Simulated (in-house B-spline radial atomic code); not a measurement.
**Hs⁶⁺: ionisation energy by several methods**

Wanted: one ionisation energy, Hs⁶⁺ to configuration [Rn] 5f14 6d1, up the ladder of functionals.

Program: in-house B-spline radial atomic code version 1. Level of theory: non-relativistic, several functionals, spin-polarised, exact exchange averaged over the configuration; spherical all-electron atom at the radial basis limit. These are calculated values, not measurements, unless marked.

## 1. Starting point

| Quantity | Value |
| --- | --- |
| element | hassium (Z = 108) |
| charge | +6 |
| electrons | 102 |
| configuration | [Rn] 5f14 6d2 |
| nucleus | point |

Outer shells as boxes (Hund's rule):

[Rn] 5f14 6d2
```
[Rn] core
5f [↑↓][↑↓][↑↓][↑↓][↑↓][↑↓][↑↓]
6d [↑ ][↑ ][  ][  ][  ]
```

Where spins are not typed, each open shell is filled with up spins first.

## 2. TPSSh, a global hybrid

Input settings:

```ini
Z = 108
electrons = 102.0
configuration = [Rn] 5f14 6d2
hamiltonian = nr
method = tpssh
spin_polarised = True
exact_exchange = averaged over the configuration
```

Command:

```sh
python run_scf.py task.json out
```

task.json lists these runs, among others, and the program works through them in turn.

Results of the run (chosen fields of its result record, rounded):

```text
{
  "status": "converged",
  "scf [iteration, energy, orbital gradient]": [
    [1, -37550.9587676, 0.166],
    [2, -37550.9644576, 0.00245],
    [3, -37550.9644815, 0.000883],
    [4, -37550.9644823, 0.000396],
    [5, -37550.9644824, 3.91e-05],
    [6, -37550.9644824, 7.03e-06],
    [7, -37550.9644824, 6.18e-07]
  ],
  "energy [hartree]": {"total": -37550.9644824, "kinetic": 37544.7494954, "nuclear": -88787.2246026, "coulomb": 14254.8966601, "exact_exchange": -55.8711936837, "xc": -507.514841618},
  "orbitals [hartree, bohr; first row names the columns]": [
    ["name", "occ", "eps", "<r>", "<r^2>", "<1/r>", "r_max", "density_at_nucleus", "spin_orbit_zeta"],
    ["1s up", 1.0, -5158.1313, 0.013984, 0.00026113, 107.45, 0.0092912, 396980.0, "-"],
    ["1s down", 1.0, -5158.1314, 0.013984, 0.00026113, 107.45, 0.0092912, 396980.0, "-"],
    ["2s up", 1.0, -927.14006, 0.05818, 0.0039623, 25.655, 0.050039, 45199.0, "-"],
    ["2s down", 1.0, -927.13594, 0.05818, 0.0039623, 25.655, 0.050039, 45199.0, "-"],
    ["2p up", 3.0, -901.61498, 0.048982, 0.0028983, 25.703, 0.038664, "-", 130.71],
    ["2p down", 3.0, -901.61174, 0.048982, 0.0028983, 25.703, 0.038664, "-", 130.71],
    ["3s up", 1.0, -248.76971, 0.14308, 0.023298, 10.251, 0.1339, 10779.0, "-"],
    ["3s down", 1.0, -248.76846, 0.14308, 0.023298, 10.251, 0.1339, 10779.0, "-"],
    ["3p up", 3.0, -235.86559, 0.13519, 0.021098, 10.222, 0.12506, "-", 30.541],
    ["3p down", 3.0, -235.8644, 0.13519, 0.021098, 10.222, 0.12506, "-", 30.541],
    ["3d up", 5.0, -211.8527, 0.11641, 0.015733, 10.19, 0.096859, "-", 5.2477],
    ["3d down", 5.0, -211.85013, 0.11641, 0.015733, 10.19, 0.09686, "-", 5.2477],
    ["4s up", 1.0, -70.614889, 0.29668, 0.098874, 4.7979, 0.28591, 3098.9, "-"],
    ["4s down", 1.0, -70.613182, 0.29668, 0.09887, 4.7979, 0.28591, 3098.9, "-"],
    ["4p up", 3.0, -64.310303, 0.29392, 0.09771, 4.729, 0.28149, "-", 8.5253],
    ["4p down", 3.0, -64.308173, 0.29391, 0.097706, 4.729, 0.28149, "-", 8.5251],
    ["4d up", 5.0, -52.505027, 0.28555, 0.093373, 4.5999, 0.26748, "-", 1.3655],
    ["4d down", 5.0, -52.501714, 0.28555, 0.093372, 4.5999, 0.26749, "-", 1.3655],
    ["5s up", 1.0, -18.628136, 0.58671, 0.38388, 2.3345, 0.56441, 879.01, "-"],
    ["5s down", 1.0, -18.622715, 0.58679, 0.38397, 2.3339, 0.56448, 878.45, "-"],
    ["5p up", 3.0, -15.920728, 0.60257, 0.4066, 2.2504, 0.57441, "-", 2.3033],
    ["5p down", 3.0, -15.915342, 0.60263, 0.40664, 2.2499, 0.57449, "-", 2.3018],
    ["4f up", 7.0, -35.91798, 0.26452, 0.08052, 4.4137, 0.22041, "-", 0.31867],
    ["4f down", 7.0, -35.915082, 0.26452, 0.080516, 4.4138, 0.22041, "-", 0.31868],
    ["5d up", 5.0, -11.035442, 0.64182, 0.46591, 2.0689, 0.59626, "-", 0.32481],
    ["5d down", 5.0, -11.029177, 0.6417, 0.46563, 2.0688, 0.59638, "-", 0.32472],
    ["6s up", 1.0, -4.9736485, 1.2438, 1.7146, 1.0405, 1.1606, 183.94, "-"],
    ["6s down", 1.0, -4.915498, 1.2384, 1.7006, 1.0471, 1.1565, 187.24, "-"],
    ["6p up", 3.0, -4.0941574, 1.34, 1.9948, 0.95851, 1.2353, "-", 0.43174],
    ["6p down", 3.0, -4.0264696, 1.3352, 1.9825, 0.96398, 1.2311, "-", 0.43937],
    ["5f up", 7.0, -4.9015236, 0.75803, 0.66838, 1.705, 0.6474, "-", 0.053011],
    ["5f down", 7.0, -4.8899937, 0.75572, 0.66362, 1.7088, 0.64723, "-", 0.053246],
    ["6d up", 2.0, -2.698699, 1.6129, 2.9084, 0.78491, 1.449, "-", 0.045869]
  ],
  "sum_r [bohr^k]": {"-1": 822.1039, "1": 47.15174, "2": 41.55479},
  "density_at_nucleus [bohr^-3]": 914247.3,
  "spin_density_at_nucleus [bohr^-3]": -3.04717,
  "mass_velocity [hartree]": -11860.93,
  "darwin [hartree]": 8259.199,
  "radius_at_0.001 [bohr]": 3.026,
  "radius_enclosing_fraction [bohr]": {"0.5": 0.305, "0.9": 1.068, "0.99": 1.969},
  "slater [hartree]": {
    "F0(6p up,6p up)": 0.67073,
    "F2(6p up,6p up)": 0.37276,
    "F0(6p up,6p down)": 0.67189,
    "F2(6p up,6p down)": 0.37304,
    "F0(6p up,6d up)": 0.60441,
    "F2(6p up,6d up)": 0.32325,
    "G1(6p up,6d up)": 0.39378,
    "G3(6p up,6d up)": 0.25081,
    "F0(6p down,6p down)": 0.67307,
    "F2(6p down,6p down)": 0.37334,
    "F0(6p down,6d up)": 0.60515,
    "F2(6p down,6d up)": 0.32289,
    "F0(6d up,6d up)": 0.55781,
    "F2(6d up,6d up)": 0.30724,
    "F4(6d up,6d up)": 0.21037
  },
  "ionisation_energy [hartree]": 2.917847
}
```

Wall time 1.2 s (1 thread, shared host).

The run also solves the next ion with the same method; the record keeps the difference, ionisation_energy. radius_at_0.001 is where the density falls to 0.001 electrons per bohr³. Meta-GGA runs start from a PBE run whose iterations are not counted.

Radial density 4πr²n(r) and radial functions P(r) = rR(r):

```
r (bohr)      4πr²n  6p down    6d up
 0.00134      15.45   0.0024   0.0000
 0.00208      31.73   0.0057   0.0001
 0.00322      59.50   0.0128   0.0003
 0.00500      98.08   0.0279   0.0010
 0.00775      132.6   0.0574   0.0032
  0.0120      140.1   0.1077   0.0103
  0.0187      132.9   0.1744   0.0307
  0.0290      170.8   0.2091   0.0790
  0.0450      206.6   0.1103   0.1641
  0.0698      182.0  -0.1568   0.2325
   0.108      209.4  -0.2730   0.1210
   0.168      153.2   0.1509  -0.2146
   0.261      159.1   0.3461  -0.2471
   0.404      65.40  -0.3956   0.3061
   0.628      66.24  -0.3005   0.3462
   0.974      25.06   0.8319  -0.5055
    1.51      9.603   0.9146  -0.9276
    2.34      1.024   0.2721  -0.4904
    3.64    0.01480   0.0188  -0.0791
    5.65  1.119e-05   0.0001  -0.0024
```

Clear maxima of the radial density (full grid of the record): 0.0097, 0.045, 0.11 bohr.

X-ray form factor of the spherical density:

| sinθ/λ (1/Å) | f (electrons) |
| --- | --- |
| 0 | 102.000 |
| 0.1 | 99.065 |
| 0.2 | 91.580 |
| 0.3 | 82.283 |
| 0.4 | 73.323 |
| 0.6 | 59.021 |
| 0.8 | 48.753 |
| 1 | 41.302 |
| 1.4 | 31.752 |
| 1.8 | 24.941 |
| 2.5 | 16.340 |
| 4 | 9.919 |
| 6 | 5.437 |

## 3. M06-2X, a global hybrid

Settings: those of step 2 with these lines changed.

```diff
@@ -4,3 +4,3 @@
 hamiltonian = nr
-method = tpssh
+method = m062x
 spin_polarised = True
```

Main fields:

```text
{
  "status": "converged",
  "iterations": 8,
  "energy [hartree]": {"total": -37555.3592642, "kinetic": 37548.8090729, "nuclear": -88795.7574201, "coulomb": 14259.2752687, "exact_exchange": -301.713461322, "xc": -265.972724336},
  "orbitals [hartree, bohr; first row names the columns]": [
    ["name", "occ", "eps", "<r>"],
    ["1s up", 1.0, -5167.4591, 0.01399],
    ["1s down", 1.0, -5167.4592, 0.01399],
    ["2s up", 1.0, -931.36595, 0.058204],
    ["2s down", 1.0, -931.36289, 0.058204],
    ["2p up", 3.0, -906.18922, 0.048977],
    ["2p down", 3.0, -906.18506, 0.048977],
    ["3s up", 1.0, -250.9916, 0.14318],
    ["3s down", 1.0, -250.98907, 0.14318],
    ["3p up", 3.0, -238.11986, 0.13522],
    ["3p down", 3.0, -238.11773, 0.13522],
    ["3d up", 5.0, -213.92051, 0.11642],
    ["3d down", 5.0, -213.91765, 0.11642],
    ["4s up", 1.0, -71.753217, 0.29728],
    ["4s down", 1.0, -71.748479, 0.29728],
    ["4p up", 3.0, -65.443112, 0.29425],
    ["4p down", 3.0, -65.438432, 0.29424],
    ["4d up", 5.0, -53.534692, 0.28557],
    ["4d down", 5.0, -53.528567, 0.28557],
    ["5s up", 1.0, -19.155711, 0.58715],
    ["5s down", 1.0, -19.14653, 0.58706],
    ["5p up", 3.0, -16.426862, 0.60301],
    ["5p down", 3.0, -16.416348, 0.60292],
    ["4f up", 7.0, -36.728863, 0.26429],
    ["4f down", 7.0, -36.725846, 0.26428],
    ["5d up", 5.0, -11.459856, 0.64306],
    ["5d down", 5.0, -11.445279, 0.6429],
    ["6s up", 1.0, -5.23373, 1.2385],
    ["6s down", 1.0, -5.1838744, 1.2329],
    ["6p up", 3.0, -4.2810717, 1.3328],
    ["6p down", 3.0, -4.2075929, 1.3279],
    ["5f up", 7.0, -5.1503166, 0.75812],
    ["5f down", 7.0, -5.1332824, 0.756],
    ["6d up", 2.0, -2.8212499, 1.6034]
  ],
  "sum_r [bohr^k]": {"-1": 822.1829, "1": 47.09695, "2": 41.37546},
  "ionisation_energy [hartree]": 2.93044907
}
```

Wall time 1.2 s (1 thread, shared host).

## 4. ωB97X, a range-separated hybrid

Settings: those of step 3 with these lines changed.

```diff
@@ -4,3 +4,3 @@
 hamiltonian = nr
-method = m062x
+method = wb97x
 spin_polarised = True
```

Main fields:

```text
{
  "status": "converged",
  "iterations": 10,
  "energy [hartree]": {"total": -37553.1822925, "kinetic": 37547.0773237, "nuclear": -88792.0025522, "coulomb": 14257.1873669, "exact_exchange": -102.331520044, "xc": -463.112910927},
  "orbitals [hartree, bohr; first row names the columns]": [
    ["name", "occ", "eps", "<r>"],
    ["1s up", 1.0, -5158.0512, 0.013986],
    ["1s down", 1.0, -5158.0512, 0.013986],
    ["2s up", 1.0, -927.82715, 0.058187],
    ["2s down", 1.0, -927.82274, 0.058187],
    ["2p up", 3.0, -902.38518, 0.048982],
    ["2p down", 3.0, -902.38147, 0.048982],
    ["3s up", 1.0, -249.21867, 0.1431],
    ["3s down", 1.0, -249.21688, 0.1431],
    ["3p up", 3.0, -236.33187, 0.13519],
    ["3p down", 3.0, -236.33023, 0.13519],
    ["3d up", 5.0, -212.31378, 0.11641],
    ["3d down", 5.0, -212.31096, 0.11641],
    ["4s up", 1.0, -70.869158, 0.29682],
    ["4s down", 1.0, -70.86669, 0.29682],
    ["4p up", 3.0, -64.575172, 0.294],
    ["4p down", 3.0, -64.57241, 0.294],
    ["4d up", 5.0, -52.774644, 0.28554],
    ["4d down", 5.0, -52.770797, 0.28554],
    ["5s up", 1.0, -18.817869, 0.58657],
    ["5s down", 1.0, -18.812475, 0.58664],
    ["5p up", 3.0, -16.110755, 0.60243],
    ["5p down", 3.0, -16.105393, 0.60247],
    ["4f up", 7.0, -36.171323, 0.26445],
    ["4f down", 7.0, -36.168343, 0.26444],
    ["5d up", 5.0, -11.220568, 0.64183],
    ["5d down", 5.0, -11.21443, 0.64171],
    ["6s up", 1.0, -5.1286362, 1.2439],
    ["6s down", 1.0, -5.0691165, 1.2404],
    ["6p up", 3.0, -4.2323684, 1.3392],
    ["6p down", 3.0, -4.1582633, 1.3365],
    ["5f up", 7.0, -5.0634688, 0.75746],
    ["5f down", 7.0, -5.0530525, 0.75496],
    ["6d up", 2.0, -2.8243151, 1.6054]
  ],
  "sum_r [bohr^k]": {"-1": 822.1482, "1": 47.12961, "2": 41.48532},
  "ionisation_energy [hartree]": 2.90589115
}
```

Run time: 3.9 s. Hardware: 1 thread, shared host.

## 5. B97-1, a global hybrid

Settings: those of step 4 with these lines changed.

```diff
@@ -4,3 +4,3 @@
 hamiltonian = nr
-method = wb97x
+method = b97_1
 spin_polarised = True
```

Main fields:

```text
{
  "status": "converged",
  "iterations": 10,
  "energy [hartree]": {"total": -37552.0536719, "kinetic": 37545.2681126, "nuclear": -88789.3369646, "coulomb": 14256.4602595, "exact_exchange": -117.330108125, "xc": -447.114971155},
  "orbitals [hartree, bohr; first row names the columns]": [
    ["name", "occ", "eps", "<r>"],
    ["1s up", 1.0, -5159.164, 0.013986],
    ["1s down", 1.0, -5159.164, 0.013986],
    ["2s up", 1.0, -928.34248, 0.058188],
    ["2s down", 1.0, -928.33797, 0.058188],
    ["2p up", 3.0, -902.85321, 0.048985],
    ["2p down", 3.0, -902.84929, 0.048985],
    ["3s up", 1.0, -249.43135, 0.1431],
    ["3s down", 1.0, -249.42937, 0.1431],
    ["3p up", 3.0, -236.51885, 0.1352],
    ["3p down", 3.0, -236.51705, 0.1352],
    ["3d up", 5.0, -212.46442, 0.11641],
    ["3d down", 5.0, -212.46144, 0.11641],
    ["4s up", 1.0, -70.920459, 0.29686],
    ["4s down", 1.0, -70.917571, 0.29686],
    ["4p up", 3.0, -64.610973, 0.29405],
    ["4p down", 3.0, -64.607804, 0.29404],
    ["4d up", 5.0, -52.784878, 0.28558],
    ["4d down", 5.0, -52.780547, 0.28558],
    ["5s up", 1.0, -18.76297, 0.58651],
    ["5s down", 1.0, -18.756979, 0.58655],
    ["5p up", 3.0, -16.045942, 0.60242],
    ["5p down", 3.0, -16.039743, 0.60244],
    ["4f up", 7.0, -36.144479, 0.26447],
    ["4f down", 7.0, -36.141322, 0.26446],
    ["5d up", 5.0, -11.138103, 0.64191],
    ["5d down", 5.0, -11.130636, 0.64177],
    ["6s up", 1.0, -5.0279178, 1.242],
    ["6s down", 1.0, -4.9670083, 1.2383],
    ["6p up", 3.0, -4.1318033, 1.338],
    ["6p down", 3.0, -4.060367, 1.3363],
    ["5f up", 7.0, -4.9607719, 0.75796],
    ["5f down", 7.0, -4.9496325, 0.75558],
    ["6d up", 2.0, -2.7246578, 1.6106]
  ],
  "sum_r [bohr^k]": {"-1": 822.1235, "1": 47.14139, "2": 41.52827},
  "ionisation_energy [hartree]": 2.91607093
}
```

Wall time 0.94 s (1 thread, shared host).

## 6. LC-ωPBE, a range-separated hybrid

Settings: those of step 5 with these lines changed.

```diff
@@ -4,3 +4,3 @@
 hamiltonian = nr
-method = b97_1
+method = lc_wpbe
 spin_polarised = True
```

Main fields:

```text
{
  "status": "converged",
  "iterations": 10,
  "energy [hartree]": {"total": -37550.7696379, "kinetic": 37544.3180752, "nuclear": -88787.4203095, "coulomb": 14255.2990575, "exact_exchange": -22.372608216, "xc": -540.59385297},
  "orbitals [hartree, bohr; first row names the columns]": [
    ["name", "occ", "eps", "<r>"],
    ["1s up", 1.0, -5153.3195, 0.013986],
    ["1s down", 1.0, -5153.3196, 0.013986],
    ["2s up", 1.0, -925.78797, 0.058189],
    ["2s down", 1.0, -925.78409, 0.058189],
    ["2p up", 3.0, -900.52197, 0.048979],
    ["2p down", 3.0, -900.51903, 0.048979],
    ["3s up", 1.0, -248.20986, 0.14311],
    ["3s down", 1.0, -248.20857, 0.14311],
    ["3p up", 3.0, -235.41187, 0.13519],
    ["3p down", 3.0, -235.41069, 0.13519],
    ["3d up", 5.0, -211.51446, 0.11639],
    ["3d down", 5.0, -211.51225, 0.11639],
    ["4s up", 1.0, -70.380407, 0.29692],
    ["4s down", 1.0, -70.378474, 0.29692],
    ["4p up", 3.0, -64.137777, 0.29408],
    ["4p down", 3.0, -64.135611, 0.29408],
    ["4d up", 5.0, -52.418609, 0.28563],
    ["4d down", 5.0, -52.415829, 0.28562],
    ["5s up", 1.0, -18.623256, 0.58666],
    ["5s down", 1.0, -18.618526, 0.5867],
    ["5p up", 3.0, -15.948935, 0.60246],
    ["5p down", 3.0, -15.944312, 0.60245],
    ["4f up", 7.0, -35.929025, 0.26456],
    ["4f down", 7.0, -35.926375, 0.26455],
    ["5d up", 5.0, -11.119239, 0.64185],
    ["5d down", 5.0, -11.114187, 0.64168],
    ["6s up", 1.0, -5.1273815, 1.2447],
    ["6s down", 1.0, -5.0753075, 1.2398],
    ["6p up", 3.0, -4.2440334, 1.3403],
    ["6p down", 3.0, -4.173283, 1.334],
    ["5f up", 7.0, -5.0479796, 0.75806],
    ["5f down", 7.0, -5.0370632, 0.75552],
    ["6d up", 2.0, -2.8500922, 1.6113]
  ],
  "sum_r [bohr^k]": {"-1": 822.1057, "1": 47.14884, "2": 41.55187},
  "ionisation_energy [hartree]": 2.92026328
}
```

It took 3.8 s on 1 thread, shared host.

## 7. All methods side by side

| method | rung | total energy (hartree) | ΔSCF (eV) | −ε highest (eV) | ΔSCF less tabulated (eV) |
| --- | --- | --- | --- | --- | --- |
| TPSSh | global hybrid | -37550.9645 | 79.399 | 73.435 (6d up) | +1.299 |
| M06-2X | global hybrid | -37555.3593 | 79.742 | 76.770 (6d up) | +1.642 |
| B97-1 | global hybrid | -37552.0537 | 79.350 | 74.142 (6d up) | +1.250 |
| ωB97X | range-separated hybrid | -37553.1823 | 79.073 | 76.854 (6d up) | +0.973 |
| LC-ωPBE | range-separated hybrid | -37550.7696 | 79.464 | 77.555 (6d up) | +1.364 |

Tables give 78.1 ± 0.5 eV (semi-empirical; NIST Atomic Spectra Database) for the ionisation energy. ωB97X misses by +0.973 eV, the least, and M06-2X by +1.642 eV (2.1 %), the most. These runs lack relativity altogether, which can outweigh the gaps between the methods, so the nearest may be so by luck. These runs leave out relativity, which matters at this nuclear charge. Open shells are averaged (over orientations, and over spins where the run is restricted), while tables refer to the lowest levels.

Cost against accuracy (CPU time on one thread of a shared host; * marks runs that also wrote radial tables):

| method | CPU time | miss (eV) |
| --- | --- | --- |
| B97-1 | 0.93 s | +1.250 |
| TPSSh* | 1.1 s | +1.299 |
| M06-2X* | 1.2 s | +1.642 |
| ωB97X | 3.7 s | +0.973 |
| LC-ωPBE | 3.8 s | +1.364 |
